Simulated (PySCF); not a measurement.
# CH₄B₂F₂O₂: core binding energies at several levels of theory, part 2 of 3

PySCF 2.14.0. Atoms count from 0.

### 6 X-ray photoelectron lines: PBE, X2C

The job: settings as JSON, then the geometry in Å.

```
{"job": {"kind": "xps", "xc": "PBE"}, "charge": 0, "multiplicity": 1}
O     -1.157882     0.129073    -1.452402
B     -0.796713     0.074057    -0.138032
O     -1.384964     0.810812     0.847616
C      0.394298    -0.880026     0.265309
B      1.700515    -0.042723     0.260996
F      2.158983     0.568363     1.343145
F      2.410483     0.141002    -0.841598
H     -1.865440     0.745715    -1.662104
H     -2.089553     1.399793     0.561482
H      0.208700    -1.278928     1.272526
H      0.464732    -1.688783    -0.476012
```

Level: delta-SCF UKS PBE, pcX-2 on the ionised atom, pcseg-1 elsewhere, spin-free X2C.

What it wrote:

```text
ground state, core basis on atom 0 (O), 149 functions
  cycle   1  E = -440.14205911  |g| = 1.14e+00
  cycle   2  E = -439.58410192  |g| = 2.07e+00
  cycle   3  E = -440.37309844  |g| = 1.80e-01
  cycle   4  E = -440.37904481  |g| = 7.87e-02
  cycle   5  E = -440.38018025  |g| = 3.09e-02
  cycle   6  E = -440.38035731  |g| = 6.75e-03
  cycle   7  E = -440.38036490  |g| = 1.43e-03
  cycle   8  E = -440.38036630  |g| = 5.87e-04
  cycle   9  E = -440.38036475  |g| = 2.16e-04
  E(ground) = -440.38044047 Eh
hole in O 1s of atom 0
  cycle   1  E = -419.79147002  |g| = 2.24e+00
  cycle   2  E = -416.70342050  |g| = 2.98e+00
  cycle   3  E = -420.06157528  |g| = 1.16e+00
  cycle   4  E = -420.51645664  |g| = 4.70e-01
  cycle   5  E = -420.56781628  |g| = 2.42e-01
  cycle   6  E = -420.58769849  |g| = 9.13e-02
  cycle   7  E = -420.59050368  |g| = 3.03e-02
  cycle   8  E = -420.59082331  |g| = 8.26e-03
  cycle   9  E = -420.59084920  |g| = 2.69e-03
  cycle  10  E = -420.59085187  |g| = 1.03e-03
  cycle  11  E = -420.59085161  |g| = 3.43e-04
  E(ion) = -420.59092646 Eh   <S^2> = 0.7561   hole on atom = 1.000   binding energy = 538.500 eV
ground state, core basis on atom 1 (B), 149 functions
  cycle   1  E = -440.35181461  |g| = 6.95e-02
  cycle   2  E = -440.35089075  |g| = 8.21e-02
  cycle   3  E = -440.35196594  |g| = 3.30e-02
  cycle   4  E = -440.35213639  |g| = 1.23e-02
  cycle   5  E = -440.35216888  |g| = 2.10e-03
  cycle   6  E = -440.35216914  |g| = 2.68e-04
  E(ground) = -440.35235316 Eh
hole in B 1s of atom 1
  cycle   1  E = -432.72231952  |g| = 1.19e+00
  cycle   2  E = -429.96864128  |g| = 2.26e+00
  cycle   3  E = -432.87087827  |g| = 8.11e-01
  cycle   4  E = -433.07633213  |g| = 3.01e-01
  cycle   5  E = -433.10941521  |g| = 1.58e-01
  cycle   6  E = -433.11793454  |g| = 5.59e-02
  cycle   7  E = -433.11883008  |g| = 2.82e-02
  cycle   8  E = -433.11910425  |g| = 1.16e-02
  cycle   9  E = -433.11915225  |g| = 3.55e-03
  cycle  10  E = -433.11915852  |g| = 8.88e-04
  cycle  11  E = -433.11915876  |g| = 2.68e-04
  E(ion) = -433.11934085 Eh   <S^2> = 0.7638   hole on atom = 1.000   binding energy = 196.820 eV
ground state, core basis on atom 3 (C), 149 functions
  cycle   1  E = -440.35134365  |g| = 7.27e-02
  cycle   2  E = -440.35123563  |g| = 2.81e-02
  cycle   3  E = -440.35110388  |g| = 3.83e-02
  cycle   4  E = -440.35140509  |g| = 3.59e-03
  cycle   5  E = -440.35140710  |g| = 3.40e-04
  E(ground) = -440.35151967 Eh
hole in C 1s of atom 3
  cycle   1  E = -429.16738441  |g| = 1.53e+00
  cycle   2  E = -428.38751898  |g| = 1.93e+00
  cycle   3  E = -429.65234529  |g| = 4.21e-01
  cycle   4  E = -429.68384479  |g| = 3.21e-01
  cycle   5  E = -429.71773713  |g| = 3.57e-02
  cycle   6  E = -429.71824612  |g| = 5.92e-03
  cycle   7  E = -429.71825681  |g| = 3.62e-03
  cycle   8  E = -429.71826124  |g| = 1.40e-03
  cycle   9  E = -429.71826016  |g| = 4.69e-04
  E(ion) = -429.71835986 Eh   <S^2> = 0.7592   hole on atom = 1.000   binding energy = 289.343 eV
ground state, core basis on atom 4 (B), 149 functions
  cycle   1  E = -440.35551545  |g| = 6.09e-02
  cycle   2  E = -440.35538569  |g| = 3.85e-02
  cycle   3  E = -440.35550482  |g| = 3.08e-02
  cycle   4  E = -440.35565746  |g| = 5.62e-03
  cycle   5  E = -440.35566096  |g| = 9.11e-04
  cycle   6  E = -440.35566109  |g| = 2.10e-04
  E(ground) = -440.35558758 Eh
hole in B 1s of atom 4
  cycle   1  E = -432.68910038  |g| = 1.18e+00
  cycle   2  E = -430.33867415  |g| = 2.18e+00
  cycle   3  E = -432.82701748  |g| = 7.50e-01
  cycle   4  E = -433.03256693  |g| = 2.96e-01
  cycle   5  E = -433.06349624  |g| = 1.40e-01
  cycle   6  E = -433.07089156  |g| = 4.56e-02
  cycle   7  E = -433.07183437  |g| = 1.50e-02
  cycle   8  E = -433.07191812  |g| = 7.61e-03
  cycle   9  E = -433.07193895  |g| = 1.61e-03
  cycle  10  E = -433.07194034  |g| = 9.70e-04
  cycle  11  E = -433.07193956  |g| = 4.08e-04
  E(ion) = -433.07184343 Eh   <S^2> = 0.7658   hole on atom = 1.000   binding energy = 198.201 eV
ground state, core basis on atom 5 (F), 149 functions
  cycle   1  E = -440.40192199  |g| = 1.41e-01
  cycle   2  E = -440.40108623  |g| = 8.70e-02
  cycle   3  E = -440.40082641  |g| = 9.69e-02
  cycle   4  E = -440.40221177  |g| = 6.05e-03
  cycle   5  E = -440.40222249  |g| = 1.38e-03
  cycle   6  E = -440.40222195  |g| = 5.60e-04
  cycle   7  E = -440.40222102  |g| = 1.16e-04
  E(ground) = -440.40236543 Eh
hole in F 1s of atom 5
  cycle   1  E = -414.08049385  |g| = 2.61e+00
  cycle   2  E = -413.82471104  |g| = 2.35e+00
  cycle   3  E = -414.88191128  |g| = 5.15e-01
  cycle   4  E = -414.87890401  |g| = 5.18e-01
  cycle   5  E = -414.97038268  |g| = 7.26e-02
  cycle   6  E = -414.97219163  |g| = 3.43e-02
  cycle   7  E = -414.97277340  |g| = 6.13e-03
  cycle   8  E = -414.97278437  |g| = 2.80e-03
  cycle   9  E = -414.97278802  |g| = 6.99e-04
  cycle  10  E = -414.97278839  |g| = 2.98e-04
  E(ion) = -414.97298888 Eh   <S^2> = 0.7539   hole on atom = 1.000   binding energy = 691.969 eV
```

Wall time 21 s (1 thread of Arm Neoverse V1, shared host); peak memory 0.56 GiB.

Binding energies by hole, beside the orbital energy of the ground state; the difference holds orbital relaxation and, for a density functional, its self-interaction error:

| hole | stands for | environment | ΔSCF (eV) | −ε (eV) | ⟨S²⟩ |
| --- | --- | --- | --- | --- | --- |
| O1s on O0 | O0, O2 | oxygen bonded to B, H | 538.50 | 511.2 | 0.756 |
| B1s on B1 | B1 | boron bonded to C, 2 O | 196.82 | 178.2 | 0.764 |
| C1s on C3 | C3 | sp3 CH2 bonded to 2 B | 289.34 | 268.4 | 0.759 |
| B1s on B4 | B4 | boron bonded to C, 2 F | 198.20 | 179.3 | 0.766 |
| F1s on F5 | F5, F6 | fluorine bonded to B | 691.97 | 660.6 | 0.754 |

Each hole run stands for the others of its class of like atoms.

### 7 X-ray photoelectron lines: HF, X2C

The job, as its differences from that of step 6:

```diff
@@ -1,2 +1,2 @@
-{"job": {"kind": "xps", "xc": "PBE"}, "charge": 0, "multiplicity": 1}
+{"job": {"kind": "xps", "xc": "HF"}, "charge": 0, "multiplicity": 1}
 O     -1.157882     0.129073    -1.452402
```

Method: delta-SCF UKS HF, pcX-2 on the ionised atom, pcseg-1 elsewhere, spin-free X2C.

What it wrote:

```text
ground state, core basis on atom 0 (O), 149 functions
  cycle   1  E = -438.50825936  |g| = 8.36e-01
  cycle   2  E = -438.62448848  |g| = 4.53e-01
  cycle   3  E = -438.65809663  |g| = 6.78e-02
  cycle   4  E = -438.65951369  |g| = 1.29e-02
  cycle   5  E = -438.65958487  |g| = 2.81e-03
  cycle   6  E = -438.65958904  |g| = 1.11e-03
  cycle   7  E = -438.65958945  |g| = 3.32e-04
  E(ground) = -438.65958945 Eh
hole in O 1s of atom 0
  cycle   1  E = -418.05920380  |g| = 2.20e+00
  cycle   2  E = -418.59108485  |g| = 1.11e+00
  cycle   3  E = -418.84515045  |g| = 1.02e-01
  cycle   4  E = -418.84801715  |g| = 2.71e-02
  cycle   5  E = -418.84837921  |g| = 1.42e-02
  cycle   6  E = -418.84856025  |g| = 5.02e-03
  cycle   7  E = -418.84859044  |g| = 1.51e-03
  cycle   8  E = -418.84859317  |g| = 5.48e-04
  cycle   9  E = -418.84859350  |g| = 1.88e-04
  E(ion) = -418.84859350 Eh   <S^2> = 0.7673   hole on atom = 1.000   binding energy = 539.085 eV
ground state, core basis on atom 1 (B), 149 functions
  cycle   1  E = -438.63016068  |g| = 4.25e-02
  cycle   2  E = -438.63040164  |g| = 2.05e-02
  cycle   3  E = -438.63047201  |g| = 4.14e-03
  cycle   4  E = -438.63047575  |g| = 6.48e-04
  cycle   5  E = -438.63047589  |g| = 2.73e-04
  E(ground) = -438.63047589 Eh
hole in B 1s of atom 1
  cycle   1  E = -430.96978562  |g| = 1.16e+00
  cycle   2  E = -431.24543254  |g| = 4.92e-01
  cycle   3  E = -431.33427272  |g| = 1.38e-01
  cycle   4  E = -431.34163519  |g| = 3.23e-02
  cycle   5  E = -431.34224582  |g| = 1.27e-02
  cycle   6  E = -431.34249469  |g| = 6.32e-03
  cycle   7  E = -431.34258423  |g| = 2.93e-03
  cycle   8  E = -431.34260440  |g| = 1.43e-03
  cycle   9  E = -431.34260971  |g| = 6.10e-04
  cycle  10  E = -431.34261053  |g| = 3.06e-04
  E(ion) = -431.34261053 Eh   <S^2> = 0.7729   hole on atom = 1.000   binding energy = 198.313 eV
ground state, core basis on atom 3 (C), 149 functions
  cycle   1  E = -438.62837232  |g| = 2.59e-02
  cycle   2  E = -438.62843613  |g| = 4.80e-03
  cycle   3  E = -438.62844012  |g| = 2.54e-03
  cycle   4  E = -438.62844135  |g| = 3.29e-04
  E(ground) = -438.62844135 Eh
hole in C 1s of atom 3
  cycle   1  E = -427.42616979  |g| = 1.50e+00
  cycle   2  E = -427.79997266  |g| = 7.14e-01
  cycle   3  E = -427.96368617  |g| = 9.97e-02
  cycle   4  E = -427.96739178  |g| = 2.56e-02
  cycle   5  E = -427.96779772  |g| = 1.40e-02
  cycle   6  E = -427.96811575  |g| = 6.47e-03
  cycle   7  E = -427.96821142  |g| = 1.54e-03
  cycle   8  E = -427.96821592  |g| = 5.03e-04
  cycle   9  E = -427.96821626  |g| = 2.16e-04
  E(ion) = -427.96821626 Eh   <S^2> = 0.7775   hole on atom = 1.000   binding energy = 290.080 eV
ground state, core basis on atom 4 (B), 149 functions
  cycle   1  E = -438.63451780  |g| = 3.69e-02
  cycle   2  E = -438.63472395  |g| = 8.44e-03
  cycle   3  E = -438.63473474  |g| = 3.84e-03
  cycle   4  E = -438.63473728  |g| = 5.34e-04
  cycle   5  E = -438.63473738  |g| = 1.86e-04
  E(ground) = -438.63473738 Eh
hole in B 1s of atom 4
  cycle   1  E = -430.93039760  |g| = 1.15e+00
  cycle   2  E = -431.20150195  |g| = 4.68e-01
  cycle   3  E = -431.27539713  |g| = 1.56e-01
  cycle   4  E = -431.28373043  |g| = 3.13e-02
  cycle   5  E = -431.28432094  |g| = 1.25e-02
  cycle   6  E = -431.28454438  |g| = 5.95e-03
  cycle   7  E = -431.28460174  |g| = 2.76e-03
  cycle   8  E = -431.28461560  |g| = 1.10e-03
  cycle   9  E = -431.28461823  |g| = 3.95e-04
  E(ion) = -431.28461823 Eh   <S^2> = 0.7690   hole on atom = 1.000   binding energy = 200.007 eV
ground state, core basis on atom 5 (F), 149 functions
  cycle   1  E = -438.68417618  |g| = 3.87e-02
  cycle   2  E = -438.68426645  |g| = 8.89e-03
  cycle   3  E = -438.68427582  |g| = 4.53e-03
  cycle   4  E = -438.68427878  |g| = 4.79e-04
  E(ground) = -438.68427878 Eh
hole in F 1s of atom 5
  cycle   1  E = -412.36164332  |g| = 2.56e+00
  cycle   2  E = -413.02800082  |g| = 1.13e+00
  cycle   3  E = -413.23188887  |g| = 8.20e-02
  cycle   4  E = -413.23347988  |g| = 2.16e-02
  cycle   5  E = -413.23367142  |g| = 1.11e-02
  cycle   6  E = -413.23373836  |g| = 3.10e-03
  cycle   7  E = -413.23374474  |g| = 6.77e-04
  cycle   8  E = -413.23374509  |g| = 2.40e-04
  E(ion) = -413.23374509 Eh   <S^2> = 0.7603   hole on atom = 1.000   binding energy = 692.544 eV
```

Run time: 23 s. Hardware: 1 thread of Arm Neoverse V1, shared host; peak memory 0.56 GiB.

The holes in one table. −ε is the ground-state orbital energy:

| hole | stands for | environment | ΔSCF (eV) | −ε (eV) | ⟨S²⟩ |
| --- | --- | --- | --- | --- | --- |
| O1s on O0 | O0, O2 | oxygen bonded to B, H | 539.08 | 560.6 | 0.767 |
| B1s on B1 | B1 | boron bonded to C, 2 O | 198.31 | 208.5 | 0.773 |
| C1s on C3 | C3 | sp3 CH2 bonded to 2 B | 290.08 | 304.8 | 0.777 |
| B1s on B4 | B4 | boron bonded to C, 2 F | 200.01 | 209.6 | 0.769 |
| F1s on F5 | F5, F6 | fluorine bonded to B | 692.54 | 716.3 | 0.760 |

Each hole run stands for the others of its class of like atoms.

### 8 Core-electron binding energies: SCAN, X2C

The job, as its differences from that of step 7:

```diff
@@ -1,2 +1,2 @@
-{"job": {"kind": "xps", "xc": "HF"}, "charge": 0, "multiplicity": 1}
+{"job": {"kind": "xps", "basis": "pcX-1"}, "charge": 0, "multiplicity": 1}
 O     -1.157882     0.129073    -1.452402
```

Level: delta-SCF UKS SCAN, pcX-1 on the ionised atom, pcseg-1 elsewhere, spin-free X2C.

What it wrote:

```text
ground state, core basis on atom 0 (O), 128 functions
  cycle   1  E = -440.45301560  |g| = 1.11e+00
  cycle   2  E = -440.14806789  |g| = 1.73e+00
  cycle   3  E = -440.66444319  |g| = 1.54e-01
  cycle   4  E = -440.66938287  |g| = 4.20e-02
  cycle   5  E = -440.66973260  |g| = 1.89e-02
  cycle   6  E = -440.66978704  |g| = 7.05e-03
  cycle   7  E = -440.66979465  |g| = 1.99e-03
  cycle   8  E = -440.66979720  |g| = 7.89e-04
  cycle   9  E = -440.66979793  |g| = 1.14e-04
  E(ground) = -440.66922488 Eh
hole in O 1s of atom 0
  cycle   1  E = -420.04948734  |g| = 2.21e+00
  cycle   2  E = -419.67899484  |g| = 2.11e+00
  cycle   3  E = -420.74825176  |g| = 5.08e-01
  cycle   4  E = -420.76793466  |g| = 4.23e-01
  cycle   5  E = -420.83510868  |g| = 5.10e-02
  cycle   6  E = -420.83596699  |g| = 2.25e-02
  cycle   7  E = -420.83623241  |g| = 4.58e-03
  cycle   8  E = -420.83624061  |g| = 3.08e-03
  cycle   9  E = -420.83624398  |g| = 8.34e-04
  cycle  10  E = -420.83624341  |g| = 2.10e-04
  E(ion) = -420.83758010 Eh   <S^2> = 0.7606   hole on atom = 1.000   binding energy = 539.647 eV
ground state, core basis on atom 1 (B), 128 functions
  cycle   1  E = -440.66702897  |g| = 3.14e-02
  cycle   2  E = -440.66688022  |g| = 3.75e-02
  cycle   3  E = -440.66712501  |g| = 1.01e-02
  cycle   4  E = -440.66714047  |g| = 3.67e-03
  cycle   5  E = -440.66714231  |g| = 7.17e-04
  cycle   6  E = -440.66714351  |g| = 2.33e-04
  E(ground) = -440.67033336 Eh
hole in B 1s of atom 1
  cycle   1  E = -433.01461588  |g| = 1.17e+00
  cycle   2  E = -431.49857691  |g| = 1.89e+00
  cycle   3  E = -433.25503178  |g| = 6.03e-01
  cycle   4  E = -433.37221201  |g| = 2.51e-01
  cycle   5  E = -433.39244739  |g| = 1.01e-01
  cycle   6  E = -433.39621774  |g| = 2.82e-02
  cycle   7  E = -433.39643397  |g| = 1.72e-02
  cycle   8  E = -433.39652384  |g| = 8.65e-03
  cycle   9  E = -433.39655545  |g| = 2.95e-03
  cycle  10  E = -433.39655835  |g| = 1.75e-03
  cycle  11  E = -433.39656049  |g| = 6.06e-04
  cycle  12  E = -433.39656046  |g| = 2.57e-04
  E(ion) = -433.39984174 Eh   <S^2> = 0.7699   hole on atom = 1.000   binding energy = 197.840 eV
ground state, core basis on atom 3 (C), 128 functions
  cycle   1  E = -440.66801913  |g| = 3.00e-02
  cycle   2  E = -440.66791848  |g| = 3.35e-02
  cycle   3  E = -440.66817675  |g| = 5.48e-03
  cycle   4  E = -440.66817994  |g| = 3.97e-03
  cycle   5  E = -440.66818369  |g| = 3.52e-04
  E(ground) = -440.67072555 Eh
hole in C 1s of atom 3
  cycle   1  E = -429.45381919  |g| = 1.51e+00
  cycle   2  E = -428.98788274  |g| = 1.67e+00
  cycle   3  E = -429.95364884  |g| = 3.82e-01
  cycle   4  E = -429.98603383  |g| = 2.45e-01
  cycle   5  E = -430.00520136  |g| = 3.17e-02
  cycle   6  E = -430.00554029  |g| = 7.10e-03
  cycle   7  E = -430.00555583  |g| = 4.51e-03
  cycle   8  E = -430.00556377  |g| = 1.37e-03
  cycle   9  E = -430.00556590  |g| = 5.38e-04
  cycle  10  E = -430.00556581  |g| = 5.20e-04
  cycle  11  E = -430.00556519  |g| = 8.53e-05
  E(ion) = -430.00589790 Eh   <S^2> = 0.7643   hole on atom = 1.000   binding energy = 290.205 eV
ground state, core basis on atom 4 (B), 128 functions
  cycle   1  E = -440.66829960  |g| = 3.43e-02
  cycle   2  E = -440.66816222  |g| = 3.66e-02
  cycle   3  E = -440.66850394  |g| = 7.26e-03
  cycle   4  E = -440.66851283  |g| = 4.18e-03
  cycle   5  E = -440.66851514  |g| = 2.95e-04
  E(ground) = -440.67175882 Eh
hole in B 1s of atom 4
  cycle   1  E = -432.97275137  |g| = 1.16e+00
  cycle   2  E = -430.92510208  |g| = 1.97e+00
  cycle   3  E = -433.10707700  |g| = 7.26e-01
  cycle   4  E = -433.30963949  |g| = 2.51e-01
  cycle   5  E = -433.33624191  |g| = 1.24e-01
  cycle   6  E = -433.34174714  |g| = 3.80e-02
  cycle   7  E = -433.34231589  |g| = 1.01e-02
  cycle   8  E = -433.34233059  |g| = 8.76e-03
  cycle   9  E = -433.34235942  |g| = 2.79e-03
  cycle  10  E = -433.34236259  |g| = 1.10e-03
  cycle  11  E = -433.34236320  |g| = 7.76e-04
  cycle  12  E = -433.34236345  |g| = 2.85e-04
  E(ion) = -433.34850360 Eh   <S^2> = 0.7700   hole on atom = 1.000   binding energy = 199.276 eV
ground state, core basis on atom 5 (F), 128 functions
  cycle   1  E = -440.66537414  |g| = 3.70e-02
  cycle   2  E = -440.66535950  |g| = 2.23e-02
  cycle   3  E = -440.66539944  |g| = 1.55e-02
  cycle   4  E = -440.66542772  |g| = 3.30e-03
  cycle   5  E = -440.66543088  |g| = 3.93e-04
  E(ground) = -440.67058778 Eh
hole in F 1s of atom 5
  cycle   1  E = -414.31610640  |g| = 2.57e+00
  cycle   2  E = -414.29328009  |g| = 2.06e+00
  cycle   3  E = -415.12172046  |g| = 4.11e-01
  cycle   4  E = -415.13117372  |g| = 3.68e-01
  cycle   5  E = -415.17619558  |g| = 4.79e-02
  cycle   6  E = -415.17690532  |g| = 2.30e-02
  cycle   7  E = -415.17718114  |g| = 3.39e-03
  cycle   8  E = -415.17718368  |g| = 2.71e-03
  cycle   9  E = -415.17718672  |g| = 6.56e-04
  cycle  10  E = -415.17718596  |g| = 2.85e-04
  E(ion) = -415.18870725 Eh   <S^2> = 0.7559   hole on atom = 1.000   binding energy = 693.397 eV
```

It took 28 s on 1 thread of Arm Neoverse V1, shared host; peak memory 0.56 GiB.

The holes in one table. −ε is the ground-state orbital energy:

| hole | stands for | environment | ΔSCF (eV) | −ε (eV) | ⟨S²⟩ |
| --- | --- | --- | --- | --- | --- |
| O1s on O0 | O0, O2 | oxygen bonded to B, H | 539.65 | 517.1 | 0.761 |
| B1s on B1 | B1 | boron bonded to C, 2 O | 197.84 | 181.3 | 0.770 |
| C1s on C3 | C3 | sp3 CH2 bonded to 2 B | 290.20 | 272.8 | 0.764 |
| B1s on B4 | B4 | boron bonded to C, 2 F | 199.28 | 182.5 | 0.770 |
| F1s on F5 | F5, F6 | fluorine bonded to B | 693.40 | 666.5 | 0.756 |

Each hole run stands for the others of its class of like atoms.

(Part 2 of 3 ends here.)
